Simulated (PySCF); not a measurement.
# C2H8Ge: NMR shieldings, spin-spin couplings, relativistic core levels

Wanted: NMR shieldings, spin-spin couplings, relativistic core levels for C2H8Ge (`[CH3][GeH2][CH3]`).

Computed with PySCF 2.14.0 and routines of our own; the level stands in each step. Atoms count from 0.

## 1. The starting structure

11 atoms, charge 0, multiplicity 1; geometry from: GFN2-xTB.

## 2. Relaxing the molecule at PBE0-D3(BJ)/def2-SVP

Job settings and geometry (Å):

```
{"job": {"xc": "PBE0", "basis": "def2-SVP", "d3": "d3bj", "grid": 1, "maxiter": 30, "shake": 0.01, "kind": "geom"}, "charge": 0, "multiplicity": 1}
C      1.572510     0.557920    -0.072760
Ge     0.097070    -0.692760     0.314320
C     -1.665070     0.039800    -0.224960
H      2.553350     0.186710     0.208560
H      1.393870     1.509040     0.449740
H      1.579180     0.813430    -1.142450
H      0.107680    -1.024620     1.784640
H      0.369700    -1.984330    -0.402060
H     -2.451220    -0.650180     0.015830
H     -1.852680     0.964720     0.326330
H     -1.666290     0.254430    -1.272860
```

Command:

```console
OMP_NUM_THREADS=1 python heavy_run.py task.json out
```

One launch serves the whole session: the jobs run in the order shown.

Standard output:

```text
step   0  E = -2157.34973226  max force = 0.023446
step   1  E = -2157.35252775  max force = 0.007763
step   2  E = -2157.35302487  max force = 0.002408
step   3  E = -2157.35310190  max force = 0.000914
step   4  E = -2157.35312067  max force = 0.000431
step   5  E = -2157.35312504  max force = 0.000274
optimisation converged
```

It took 19 s on 1 thread of Arm Neoverse V1, shared host; peak memory 0.41 GiB.

Step by step:

```csv
step,energy from step 0 (eV),largest force component (eV/Å)
0,0.0000,1.2056
1,-0.0761,0.3992
2,-0.0896,0.1238
3,-0.0917,0.0470
4,-0.0922,0.0222
5,-0.0923,0.0141
```

Distances of close pairs at the start and the end, largest changes first:

```csv
bond,before (Å),after (Å),change (Å)
Ge1–H7,1.502,1.545,+0.044
Ge1–H6,1.507,1.545,+0.038
C2–H10,1.070,1.100,+0.030
Ge1–C2,1.983,1.954,-0.029
C2–H8,1.073,1.100,+0.026
C0–Ge1,1.973,1.955,-0.018
C0–H3,1.086,1.099,+0.014
C2–H9,1.093,1.100,+0.007
```

The final coordinates are the input of the step that follows.

| at the end point | value |
| --- | --- |
| point group (found at 0.08 Å tolerance) | C2v |
| rotational constants (GHz, main isotopes) | 12.462, 5.520, 4.233 |
| dipole moment (D) | 0.73 |

## 3. NMR shieldings: PBE0/pcJ-1 Ge:dyall-v2z, spin–orbit

Job settings and geometry (Å):

```
{"job": {"kind": "hnmr", "xc": "PBE0", "basis": {"default": "pcJ-1", "Ge": "dyall-v2z"}, "rel": "so"}, "charge": 0, "multiplicity": 1}
C      1.280777     1.008402    -0.327514
Ge     0.149713    -0.500747     0.186878
C     -1.722684    -0.120306    -0.224038
H      2.337906     0.801161    -0.107457
H      0.982314     1.913624     0.221870
H      1.182758     1.209035    -1.404756
H      0.305121    -0.771566     1.700395
H      0.600934    -1.768723    -0.572715
H     -2.365221    -0.964594     0.064803
H     -2.059751     0.774824     0.319175
H     -1.849008     0.059155    -1.301953
```

With the program's defaults for keys left out, this is: PBE0/pcJ-1 Ge:dyall-v2z GIAO NMR shielding, X2C with spin-orbit coupling, screened-nuclear two-electron part, Gaussian nuclei, gas phase.

Standard output:

```text
spin-free SCF
coarse grid: 37552 points
cycle   1  E = -2179.4898731097  dE = -1.862e-01  |g| = 5.338e-01  |ddm| = 2.292e+00
cycle   2  E = -2179.4668195330  dE =  2.305e-02  |g| = 6.985e-01  |ddm| = 6.442e-01
cycle   3  E = -2179.5340060439  dE = -6.719e-02  |g| = 4.335e-02  |ddm| = 3.416e-01
cycle   4  E = -2179.5340436250  dE = -3.758e-05  |g| = 2.939e-02  |ddm| = 3.044e-02
cycle   5  E = -2179.5341829976  dE = -1.394e-04  |g| = 3.830e-03  |ddm| = 1.736e-02
cycle   6  E = -2179.5341854980  dE = -2.500e-06  |g| = 5.566e-04  |ddm| = 3.319e-03
final grid: 78432 points
cycle   7  E = -2179.5343132091  dE = -9.957e-08  |g| = 6.669e-04  |ddm| = 1.149e-03
cycle   8  E = -2179.5343132062  dE =  2.901e-09  |g| = 4.930e-04  |ddm| = 8.216e-04
cycle   9  E = -2179.5343132664  dE = -6.021e-08  |g| = 1.472e-04  |ddm| = 4.915e-04
cycle  10  E = -2179.5343132717  dE = -5.284e-09  |g| = 3.025e-05  |ddm| = 1.138e-04
converged SCF energy = -2179.5343132717
two-component SCF
cycle   1  E = -2179.4970284656  dE = -2.179e+03  |FDS-SDF| = 1.504e+01
cycle   2  E = -2179.5772109774  dE = -8.018e-02  |FDS-SDF| = 7.132e-02
cycle   3  E = -2179.5772661563  dE = -5.518e-05  |FDS-SDF| = 2.463e-03
cycle   4  E = -2179.5772667441  dE = -5.878e-07  |FDS-SDF| = 1.434e-03
cycle   5  E = -2179.5772668340  dE = -8.991e-08  |FDS-SDF| = 4.722e-04
cycle   6  E = -2179.5772668501  dE = -1.607e-08  |FDS-SDF| = 3.071e-05
converged, E = -2179.5772668501

Field gradients (au) and densities at the nuclei (bohr^-3)
atom        Vxx        Vyy        Vzz        centre      nuclear mean
  0 C      0.0008     0.0029    -0.0036        125.721        125.718
  1 Ge     0.0121     0.0493    -0.0615      29255.229      29225.853
  2 C      0.0005     0.0032    -0.0038        125.721        125.718
  3 H     -0.1441    -0.1477     0.2918          0.466          0.466
  4 H     -0.1438    -0.1470     0.2908          0.467          0.467
  5 H     -0.1438    -0.1470     0.2908          0.467          0.467
  6 H     -0.0662    -0.0671     0.1332          0.411          0.411
  7 H     -0.0662    -0.0671     0.1332          0.411          0.411
  8 H     -0.1440    -0.1475     0.2916          0.466          0.466
  9 H     -0.1440    -0.1471     0.2911          0.467          0.467
 10 H     -0.1439    -0.1471     0.2910          0.467          0.467
without picture change
  1 Ge                          -0.0627                     45023.780

Core orbital energies (eV)
atom   shell        mean    spread
  1 Ge 1s       -11005.528   0.000
  1 Ge 2s        -1390.360   0.000
  1 Ge 3s         -175.828   0.000
  1 Ge 4s          -17.083   0.000
  1 Ge 2p1/2     -1235.053   0.000
  1 Ge 2p3/2     -1203.293   0.004
  1 Ge 3p1/2      -124.226   0.000
  1 Ge 3p3/2      -119.883   0.010
  1 Ge 3d3/2       -32.454   0.003
  1 Ge 3d5/2       -31.867   0.051

Shielding tensors (ppm)
atom      isotropic    diamagn.    paramagn.     s11        s22        s33       span
  0 C       190.31      249.42      -59.10     186.84     189.00     195.10       8.26
  1 Ge     1680.70     2651.58     -970.88    1600.05    1676.04    1766.02     165.97
  2 C       190.37      249.37      -59.00     187.00     189.02     195.09       8.09
  3 H        30.89       29.20        1.69      25.55      27.67      39.46      13.91
  4 H        31.03       29.89        1.14      26.01      28.45      38.63      12.62
  5 H        31.03       29.84        1.19      26.01      28.47      38.62      12.61
  6 H        27.20       28.75       -1.54      21.25      22.39      37.97      16.72
  7 H        27.20       28.71       -1.51      21.25      22.39      37.97      16.73
  8 H        30.89       29.10        1.79      25.53      27.68      39.46      13.92
  9 H        31.03       29.83        1.20      26.01      28.46      38.63      12.62
 10 H        31.03       29.78        1.25      26.01      28.45      38.64      12.63
```

It took 70 s on 1 thread of Arm Neoverse V1, shared host; peak memory 1.2 GiB.

From this job:

| quantity | value |
| --- | --- |
| energy from spin-orbit coupling | -0.0430 Eh |

## 4. Spin-spin couplings: PBE0/pcJ-1 Ge:dyall-v2z, spin–orbit

Settings changed since step 3:

```diff
@@ -1,2 +1,2 @@
-{"job": {"kind": "hnmr", "xc": "PBE0", "basis": {"default": "pcJ-1", "Ge": "dyall-v2z"}, "rel": "so"}, "charge": 0, "multiplicity": 1}
+{"job": {"kind": "hj", "xc": "PBE0", "basis": {"default": "pcJ-1", "Ge": "dyall-v2z"}, "rel": "so", "atoms": [1]}, "charge": 0, "multiplicity": 1}
 C      1.280777     1.008402    -0.327514
```

Method: PBE0/pcJ-1 Ge:dyall-v2z indirect spin-spin coupling, X2C with spin-orbit coupling, screened-nuclear two-electron part, Gaussian nuclei, gas phase.

Standard output:

```text
spin-free SCF
coarse grid: 37552 points
cycle   1  E = -2179.4898731097  dE = -1.862e-01  |g| = 5.338e-01  |ddm| = 2.292e+00
cycle   2  E = -2179.4668195330  dE =  2.305e-02  |g| = 6.985e-01  |ddm| = 6.442e-01
cycle   3  E = -2179.5340060439  dE = -6.719e-02  |g| = 4.335e-02  |ddm| = 3.416e-01
cycle   4  E = -2179.5340436250  dE = -3.758e-05  |g| = 2.939e-02  |ddm| = 3.044e-02
cycle   5  E = -2179.5341829976  dE = -1.394e-04  |g| = 3.830e-03  |ddm| = 1.736e-02
cycle   6  E = -2179.5341854980  dE = -2.500e-06  |g| = 5.566e-04  |ddm| = 3.319e-03
final grid: 78432 points
cycle   7  E = -2179.5343132091  dE = -9.957e-08  |g| = 6.669e-04  |ddm| = 1.149e-03
cycle   8  E = -2179.5343132062  dE =  2.901e-09  |g| = 4.930e-04  |ddm| = 8.216e-04
cycle   9  E = -2179.5343132664  dE = -6.021e-08  |g| = 1.472e-04  |ddm| = 4.915e-04
cycle  10  E = -2179.5343132717  dE = -5.284e-09  |g| = 3.025e-05  |ddm| = 1.138e-04
converged SCF energy = -2179.5343132717
two-component SCF
cycle   1  E = -2179.4970284656  dE = -2.179e+03  |FDS-SDF| = 1.504e+01
cycle   2  E = -2179.5772109774  dE = -8.018e-02  |FDS-SDF| = 7.132e-02
cycle   3  E = -2179.5772661563  dE = -5.518e-05  |FDS-SDF| = 2.463e-03
cycle   4  E = -2179.5772667441  dE = -5.878e-07  |FDS-SDF| = 1.434e-03
cycle   5  E = -2179.5772668340  dE = -8.991e-08  |FDS-SDF| = 4.722e-04
cycle   6  E = -2179.5772668501  dE = -1.607e-08  |FDS-SDF| = 3.071e-05
converged, E = -2179.5772668501

Indirect spin-spin couplings
  i        j     bonds      J/Hz   K/1e19 T2/J   anisotropy/Hz
  1  73Ge   0  13C    1      -17.27      163.39       -29.6
  1  73Ge   2  13C    1      -17.30      163.66       -29.6
  1  73Ge   3   1H    2        2.74       -6.52        -3.1
  1  73Ge   4   1H    2        2.91       -6.92        -3.0
  1  73Ge   5   1H    2        2.91       -6.92        -3.0
  1  73Ge   6   1H    1      -88.12      209.66       -17.4
  1  73Ge   7   1H    1      -88.12      209.67       -17.4
  1  73Ge   8   1H    2        2.79       -6.63        -3.1
  1  73Ge   9   1H    2        2.90       -6.91        -3.0
  1  73Ge  10   1H    2        2.91       -6.91        -3.0
```

Wall time 55 s (1 thread of Arm Neoverse V1, shared host); peak memory 0.85 GiB.

In short:

| quantity | value |
| --- | --- |
| energy from spin-orbit coupling | -0.0430 Eh |

## 5. Relativistic core levels: PBE0/pcJ-1 Ge:dyall-v2z, spin–orbit

Settings changed since step 4:

```diff
@@ -1,2 +1,2 @@
-{"job": {"kind": "hj", "xc": "PBE0", "basis": {"default": "pcJ-1", "Ge": "dyall-v2z"}, "rel": "so", "atoms": [1]}, "charge": 0, "multiplicity": 1}
+{"job": {"kind": "hxps", "xc": "PBE0", "basis": {"default": "pcJ-1", "Ge": "dyall-v2z"}, "rel": "so", "holes": [[1, "2p"]]}, "charge": 0, "multiplicity": 1}
 C      1.280777     1.008402    -0.327514
```

With the program's defaults for keys left out, this is: PBE0/pcJ-1 Ge:dyall-v2z core ionisation, delta-SCF with one localised hole, X2C with spin-orbit coupling, screened-nuclear two-electron part, Gaussian nuclei, gas phase.

Standard output:

```text
spin-free SCF
coarse grid: 37552 points
cycle   1  E = -2179.4898731097  dE = -1.862e-01  |g| = 5.338e-01  |ddm| = 2.292e+00
cycle   2  E = -2179.4668195330  dE =  2.305e-02  |g| = 6.985e-01  |ddm| = 6.442e-01
cycle   3  E = -2179.5340060439  dE = -6.719e-02  |g| = 4.335e-02  |ddm| = 3.416e-01
cycle   4  E = -2179.5340436250  dE = -3.758e-05  |g| = 2.939e-02  |ddm| = 3.044e-02
cycle   5  E = -2179.5341829976  dE = -1.394e-04  |g| = 3.830e-03  |ddm| = 1.736e-02
cycle   6  E = -2179.5341854980  dE = -2.500e-06  |g| = 5.566e-04  |ddm| = 3.319e-03
final grid: 78432 points
cycle   7  E = -2179.5343132091  dE = -9.957e-08  |g| = 6.669e-04  |ddm| = 1.149e-03
cycle   8  E = -2179.5343132062  dE =  2.901e-09  |g| = 4.930e-04  |ddm| = 8.216e-04
cycle   9  E = -2179.5343132664  dE = -6.021e-08  |g| = 1.472e-04  |ddm| = 4.915e-04
cycle  10  E = -2179.5343132717  dE = -5.284e-09  |g| = 3.025e-05  |ddm| = 1.138e-04
converged SCF energy = -2179.5343132717
two-component SCF
cycle   1  E = -2179.4970284656  dE = -2.179e+03  |FDS-SDF| = 1.504e+01
cycle   2  E = -2179.5772109774  dE = -8.018e-02  |FDS-SDF| = 7.132e-02
cycle   3  E = -2179.5772661563  dE = -5.518e-05  |FDS-SDF| = 2.463e-03
cycle   4  E = -2179.5772667441  dE = -5.878e-07  |FDS-SDF| = 1.434e-03
cycle   5  E = -2179.5772668340  dE = -8.991e-08  |FDS-SDF| = 4.722e-04
cycle   6  E = -2179.5772668501  dE = -1.607e-08  |FDS-SDF| = 3.071e-05
converged, E = -2179.5772668501

Field gradients (au) and densities at the nuclei (bohr^-3)
atom        Vxx        Vyy        Vzz        centre      nuclear mean
  0 C      0.0008     0.0029    -0.0036        125.721        125.718
  1 Ge     0.0121     0.0493    -0.0615      29255.229      29225.853
  2 C      0.0005     0.0032    -0.0038        125.721        125.718
  3 H     -0.1441    -0.1477     0.2918          0.466          0.466
  4 H     -0.1438    -0.1470     0.2908          0.467          0.467
  5 H     -0.1438    -0.1470     0.2908          0.467          0.467
  6 H     -0.0662    -0.0671     0.1332          0.411          0.411
  7 H     -0.0662    -0.0671     0.1332          0.411          0.411
  8 H     -0.1440    -0.1475     0.2916          0.466          0.466
  9 H     -0.1440    -0.1471     0.2911          0.467          0.467
 10 H     -0.1439    -0.1471     0.2910          0.467          0.467
without picture change
  1 Ge                          -0.0627                     45023.780

Core orbital energies (eV)
atom   shell        mean    spread
  1 Ge 1s       -11005.528   0.000
  1 Ge 2s        -1390.360   0.000
  1 Ge 3s         -175.828   0.000
  1 Ge 4s          -17.083   0.000
  1 Ge 2p1/2     -1235.053   0.000
  1 Ge 2p3/2     -1203.293   0.004
  1 Ge 3p1/2      -124.226   0.000
  1 Ge 3p3/2      -119.883   0.010
  1 Ge 3d3/2       -32.454   0.003
  1 Ge 3d5/2       -31.867   0.051

hole in 2p3/2 of atom 1
cycle   1  E = -2133.6284785138  dE = -2.134e+03  |FDS-SDF| = 6.563e+00
cycle   2  E = -2133.5337012319  dE =  9.478e-02  |FDS-SDF| = 5.622e+00
cycle   3  E = -2134.7176379828  dE = -1.184e+00  |FDS-SDF| = 6.104e-01
cycle   4  E = -2134.7357530859  dE = -1.812e-02  |FDS-SDF| = 8.309e-02
cycle   5  E = -2134.7365650563  dE = -8.120e-04  |FDS-SDF| = 3.060e-02
cycle   6  E = -2134.7367963589  dE = -2.313e-04  |FDS-SDF| = 2.078e-03
cycle   7  E = -2134.7367971828  dE = -8.239e-07  |FDS-SDF| = 5.242e-04
cycle   8  E = -2134.7367972602  dE = -7.748e-08  |FDS-SDF| = 7.266e-05
converged, E = -2134.7367972602

Core binding energies (eV)
atom   line    delta-SCF   -orbital   splitting
  1 Ge 2p3/2    1220.173    1203.29     31.76
```

Wall time 42 s (1 thread of Arm Neoverse V1, shared host); peak memory 0.95 GiB.

Key values:

| quantity | value |
| --- | --- |
| energy from spin-orbit coupling | -0.0430 Eh |

## 6. NMR shieldings: PBE0/pcJ-1 Ge:dyall-v2z, non-relativistic

Settings changed since step 5:

```diff
@@ -1,2 +1,2 @@
-{"job": {"kind": "hxps", "xc": "PBE0", "basis": {"default": "pcJ-1", "Ge": "dyall-v2z"}, "rel": "so", "holes": [[1, "2p"]]}, "charge": 0, "multiplicity": 1}
+{"job": {"kind": "hnmr", "xc": "PBE0", "basis": {"default": "pcJ-1", "Ge": "dyall-v2z"}, "rel": "nr"}, "charge": 0, "multiplicity": 1}
 C      1.280777     1.008402    -0.327514
```

Method: PBE0/pcJ-1 Ge:dyall-v2z GIAO NMR shielding, non-relativistic, Gaussian nuclei, gas phase.

Standard output:

```text
non-relativistic SCF
coarse grid: 37552 points
cycle   1  E = -2157.6078321067  dE = -1.302e+01  |g| = 1.848e+00  |ddm| = 2.323e+00
cycle   2  E = -2157.5607324960  dE =  4.710e-02  |g| = 1.379e+00  |ddm| = 7.314e-01
cycle   3  E = -2157.6691329366  dE = -1.084e-01  |g| = 5.172e-01  |ddm| = 5.574e-01
cycle   4  E = -2157.6863101369  dE = -1.718e-02  |g| = 3.328e-02  |ddm| = 1.463e-01
cycle   5  E = -2157.6863979877  dE = -8.785e-05  |g| = 1.454e-02  |ddm| = 2.547e-02
cycle   6  E = -2157.6864507588  dE = -5.277e-05  |g| = 9.405e-04  |ddm| = 1.053e-02
cycle   7  E = -2157.6864509796  dE = -2.207e-07  |g| = 1.688e-04  |ddm| = 1.069e-03
final grid: 78432 points
cycle   8  E = -2157.6864636853  dE = -1.730e-08  |g| = 1.206e-04  |ddm| = 6.382e-04
cycle   9  E = -2157.6864636869  dE = -1.581e-09  |g| = 1.147e-04  |ddm| = 2.225e-04
cycle  10  E = -2157.6864636894  dE = -2.573e-09  |g| = 3.538e-05  |ddm| = 9.079e-05
converged SCF energy = -2157.6864636894
check of the scalar solution
cycle   1  E = -2157.6864636895  dE = -2.158e+03  |FDS-SDF| = 3.538e-05
cycle   2  E = -2157.6864636894  dE =  2.728e-11  |FDS-SDF| = 4.111e-05
converged, E = -2157.6864636894

Field gradients (au) and densities at the nuclei (bohr^-3)
atom        Vxx        Vyy        Vzz        centre      nuclear mean
  0 C      0.0032     0.0059    -0.0091        125.146        125.144
  1 Ge     0.0112     0.0471    -0.0583      22239.596      22225.749
  2 C      0.0034     0.0057    -0.0091        125.146        125.144
  3 H     -0.1441    -0.1480     0.2921          0.466          0.466
  4 H     -0.1438    -0.1472     0.2911          0.466          0.466
  5 H     -0.1438    -0.1473     0.2911          0.466          0.466
  6 H     -0.0679    -0.0688     0.1367          0.413          0.413
  7 H     -0.0679    -0.0687     0.1366          0.413          0.413
  8 H     -0.1441    -0.1478     0.2919          0.466          0.466
  9 H     -0.1440    -0.1474     0.2914          0.466          0.466
 10 H     -0.1439    -0.1473     0.2913          0.466          0.466

Core orbital energies (eV)
atom   shell        mean    spread
  1 Ge 1s       -10857.652   0.000
  1 Ge 2s        -1356.499   0.000
  1 Ge 3s         -170.276   0.000
  1 Ge 4s          -16.929   0.000
  1 Ge 2p        -1206.241   0.008
  1 Ge 3p         -120.067   0.017
  1 Ge 3d          -32.928   0.080

Shielding tensors (ppm)
atom      isotropic    diamagn.    paramagn.     s11        s22        s33       span
  0 C       189.78      250.41      -60.63     186.51     188.66     194.17       7.66
  1 Ge     1488.41     2757.95    -1269.55    1409.67    1483.86    1571.69     162.02
  2 C       189.84      250.37      -60.53     186.67     188.69     194.16       7.49
  3 H        31.05       29.22        1.82      25.73      27.76      39.66      13.93
  4 H        31.17       29.90        1.26      26.14      28.54      38.81      12.67
  5 H        31.17       29.86        1.31      26.14      28.57      38.81      12.67
  6 H        27.21       29.00       -1.79      21.04      22.37      38.24      17.20
  7 H        27.21       28.97       -1.76      21.03      22.37      38.24      17.20
  8 H        31.05       29.13        1.92      25.72      27.76      39.66      13.94
  9 H        31.17       29.85        1.32      26.14      28.55      38.82      12.68
 10 H        31.17       29.79        1.38      26.14      28.54      38.82      12.68
```

Wall time 23 s (1 thread of Arm Neoverse V1, shared host); peak memory 0.98 GiB.

## 7. Spin-spin couplings: PBE0/pcJ-1 Ge:dyall-v2z, non-relativistic

Settings changed since step 6:

```diff
@@ -1,2 +1,2 @@
-{"job": {"kind": "hnmr", "xc": "PBE0", "basis": {"default": "pcJ-1", "Ge": "dyall-v2z"}, "rel": "nr"}, "charge": 0, "multiplicity": 1}
+{"job": {"kind": "hj", "xc": "PBE0", "basis": {"default": "pcJ-1", "Ge": "dyall-v2z"}, "rel": "nr", "atoms": [1]}, "charge": 0, "multiplicity": 1}
 C      1.280777     1.008402    -0.327514
```

Level: PBE0/pcJ-1 Ge:dyall-v2z indirect spin-spin coupling, non-relativistic, Gaussian nuclei, gas phase.

Standard output:

```text
non-relativistic SCF
coarse grid: 37552 points
cycle   1  E = -2157.6078321067  dE = -1.302e+01  |g| = 1.848e+00  |ddm| = 2.323e+00
cycle   2  E = -2157.5607324960  dE =  4.710e-02  |g| = 1.379e+00  |ddm| = 7.314e-01
cycle   3  E = -2157.6691329366  dE = -1.084e-01  |g| = 5.172e-01  |ddm| = 5.574e-01
cycle   4  E = -2157.6863101369  dE = -1.718e-02  |g| = 3.328e-02  |ddm| = 1.463e-01
cycle   5  E = -2157.6863979877  dE = -8.785e-05  |g| = 1.454e-02  |ddm| = 2.547e-02
cycle   6  E = -2157.6864507588  dE = -5.277e-05  |g| = 9.405e-04  |ddm| = 1.053e-02
cycle   7  E = -2157.6864509796  dE = -2.207e-07  |g| = 1.688e-04  |ddm| = 1.069e-03
final grid: 78432 points
cycle   8  E = -2157.6864636853  dE = -1.730e-08  |g| = 1.206e-04  |ddm| = 6.382e-04
cycle   9  E = -2157.6864636869  dE = -1.581e-09  |g| = 1.147e-04  |ddm| = 2.225e-04
cycle  10  E = -2157.6864636894  dE = -2.573e-09  |g| = 3.538e-05  |ddm| = 9.079e-05
converged SCF energy = -2157.6864636894
two-component SCF
cycle   1  E = -2157.6864636895  dE = -2.158e+03  |FDS-SDF| = 3.538e-05
cycle   2  E = -2157.6864636894  dE =  9.095e-12  |FDS-SDF| = 4.111e-05
converged, E = -2157.6864636894

Indirect spin-spin couplings
  i        j     bonds      J/Hz   K/1e19 T2/J   anisotropy/Hz
  1  73Ge   0  13C    1      -16.69      157.93       -26.3
  1  73Ge   2  13C    1      -16.72      158.18       -26.4
  1  73Ge   3   1H    2        2.66       -6.33        -2.8
  1  73Ge   4   1H    2        2.83       -6.73        -2.7
  1  73Ge   5   1H    2        2.83       -6.73        -2.7
  1  73Ge   6   1H    1      -80.10      190.59       -13.9
  1  73Ge   7   1H    1      -80.11      190.60       -13.9
  1  73Ge   8   1H    2        2.71       -6.44        -2.8
  1  73Ge   9   1H    2        2.82       -6.72        -2.7
  1  73Ge  10   1H    2        2.83       -6.72        -2.7
```

It took 39 s on 1 thread of Arm Neoverse V1, shared host; peak memory 0.78 GiB.

(Part 1 of 2 ends here.)
